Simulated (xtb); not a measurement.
# CH4AlFOSi (SMILES [F][Al]1[O]C[SiH2]1): GFN1-xTB

Wanted: a structure relaxation of CH4AlFOSi. 

Program for the calculation: xtb 6.7.1.

6 further runs of the same task are left out: 6 set aside as unsound or not needed.

### Step 1. The system as given

CH4AlFOSi has 9 atoms, charge 0, and is taken as a singlet. As SMILES, `[F][Al]1[O]C[SiH2]1`. Geometry: a GFN2-xTB relaxation, a rough one for these elements and not checked as a minimum. The run starts from this shape.

Bond lengths: F1–Al2 1.654 Å, Al2–O3 1.708 Å, O3–C4 1.432 Å, Al2–Si5 2.419 Å, C4–Si5 1.948 Å, C4–H6 1.091 Å, C4–H7 1.091 Å, Si5–H8 1.476 Å, Si5–H9 1.476 Å. Some angles: F1–Al2–O3 130.2°, F1–Al2–Si5 149.1°, O3–Al2–Si5 80.8°, Al2–O3–C4 104.2°, O3–C4–Si5 106.6°, Al2–Si5–C4 68.4°, O3–C4–H6 108.0°, O3–C4–H7 108.0°, Si5–C4–H6 113.0°, Si5–C4–H7 113.0°.

### Step 2. A geometry optimisation at GFN1-xTB

start.xyz

```xyz
9
start
F     -1.923870    -2.372490     1.363550
Al    -1.005540    -1.162530     0.707820
O     -1.224820     0.530650     0.745940
C     -0.111000     1.046820     0.009580
Si     0.936930    -0.490930    -0.567080
H     -0.500710     1.633190    -0.823340
H      0.444050     1.718530     0.665590
H      2.320960    -0.392250    -0.064860
H      1.063990    -0.510990    -2.037200
```

Started as:

```sh
xtb start.xyz --gfn 1 -u 0 --opt vtight > start.out
```

Standard output:

```text
* xtb version 6.7.1
[...]
          :  # basis functions                  40          :
[...]
          :  # electrons                        28          :
[...]
          :  Hamiltonian                  GFN1-xTB          :
[...]
          :  net charge                          0          :
          :  unpaired electrons                  0          :
[...]
   *** convergence criteria satisfied after 10 iterations ***
[...]
   *** GEOMETRY OPTIMIZATION CONVERGED AFTER 14 ITERATIONS ***
[...]
   *** convergence criteria satisfied after 3 iterations ***
[...]
         ::                     SUMMARY                     ::
         :::::::::::::::::::::::::::::::::::::::::::::::::::::
         :: total energy             -17.340025644802 Eh    ::
         :: gradient norm              0.000071688897 Eh/a0 ::
         :: HOMO-LUMO gap              3.956956237852 eV    ::
         ::.................................................::
         :: SCC energy               -17.418425083913 Eh    ::
         :: -> electrostatic           0.083491081314 Eh    ::
         :: repulsion energy           0.081133463313 Eh    ::
         :: dispersion energy         -0.002734024202 Eh    ::
         :: halogen bond corr.         0.000000000000 Eh    ::
         :: add. restraining           0.000000000000 Eh    ::
         :: total charge               0.000000000000 e     ::
         :::::::::::::::::::::::::::::::::::::::::::::::::::::
[...]
        14        2.0000           -0.4142005             -11.2710 (HOMO)
        15                         -0.2687851              -7.3140 (LUMO)
[...]
     #   Z sym  total        # sym  WBO       # sym  WBO       # sym  WBO
 ---------------------------------------------------------------------------
     1   9 F    1.142 --     2 Al   1.031
     2  13 Al   2.997 --     1 F    1.031     3 O    0.893     5 Si   0.867
     3   8 O    2.106 --     4 C    0.925     2 Al   0.893     5 Si   0.213
     4   6 C    3.917 --     5 Si   0.966     7 H    0.937     6 H    0.937
                             3 O    0.925
     5  14 Si   3.945 --     4 C    0.966     9 H    0.877     8 H    0.877
                             2 Al   0.867     3 O    0.213
     6   1 H    1.015 --     4 C    0.937
     7   1 H    1.015 --     4 C    0.937
     8   1 H    0.994 --     5 Si   0.877
     9   1 H    0.994 --     5 Si   0.877
 ---------------------------------------------------------------------------
[...]
          | TOTAL ENERGY              -17.340025644802 Eh   |
          | GRADIENT NORM               0.000071688897 Eh/α |
          | HOMO-LUMO GAP               3.956956237852 eV   |
           -------------------------------------------------
[...]
```

Standard error:

```text
normal termination of xtb
```

Run time: 0.57 s. Hardware: 1 thread of AMD EPYC (Zen 3), shared host.

The path in brief:

```csv
step,energy from the first frame kept (eV)
0,0.0000
1,-0.1775
2,-0.2470
3,-0.2770
4,-0.2889
5,-0.2943
6,-0.2975
7,-0.2996
8,-0.3005
9,-0.3010
10,-0.3012
11,-0.3012
12,-0.3012
13,-0.3012
```

After the run. Bond lengths: F1–Al2 1.672 Å, Al2–O3 1.810 Å, O3–C4 1.441 Å, Al2–Si5 2.369 Å, C4–Si5 1.933 Å, C4–H6 1.103 Å, C4–H7 1.103 Å, Si5–H8 1.475 Å, Si5–H9 1.475 Å. Some angles: F1–Al2–O3 112.9°, F1–Al2–Si5 173.0°, O3–Al2–Si5 74.1°, Al2–O3–C4 111.6°, O3–C4–Si5 97.4°, Al2–Si5–C4 76.9°, O3–C4–H6 109.6°, O3–C4–H7 109.6°, Si5–C4–H6 117.0°, Si5–C4–H7 117.1°.

### Step 3. What came out

Level: GFN1-xTB.

| quantity | value |
| --- | --- |
| total energy at the end | -17.34003 Eh |
| dipole moment | 5.35 D |
| HOMO energy | -11.27 eV |
| LUMO energy | -7.31 eV |
| HOMO–LUMO gap | 3.96 eV |
| dispersion energy | -7.18 kJ/mol |

At the final geometry: Bond lengths: F1–Al2 1.672 Å, Al2–O3 1.810 Å, O3–C4 1.441 Å, Al2–Si5 2.369 Å, C4–Si5 1.933 Å, C4–H6 1.103 Å, C4–H7 1.103 Å, Si5–H8 1.475 Å, Si5–H9 1.475 Å. Some angles: F1–Al2–O3 112.9°, F1–Al2–Si5 173.0°, O3–Al2–Si5 74.1°, Al2–O3–C4 111.6°, O3–C4–Si5 97.4°, Al2–Si5–C4 76.9°, O3–C4–H6 109.6°, O3–C4–H7 109.6°, Si5–C4–H6 117.0°, Si5–C4–H7 117.1°. The optimisation took 14 steps and changed the energy by -0.301 eV.
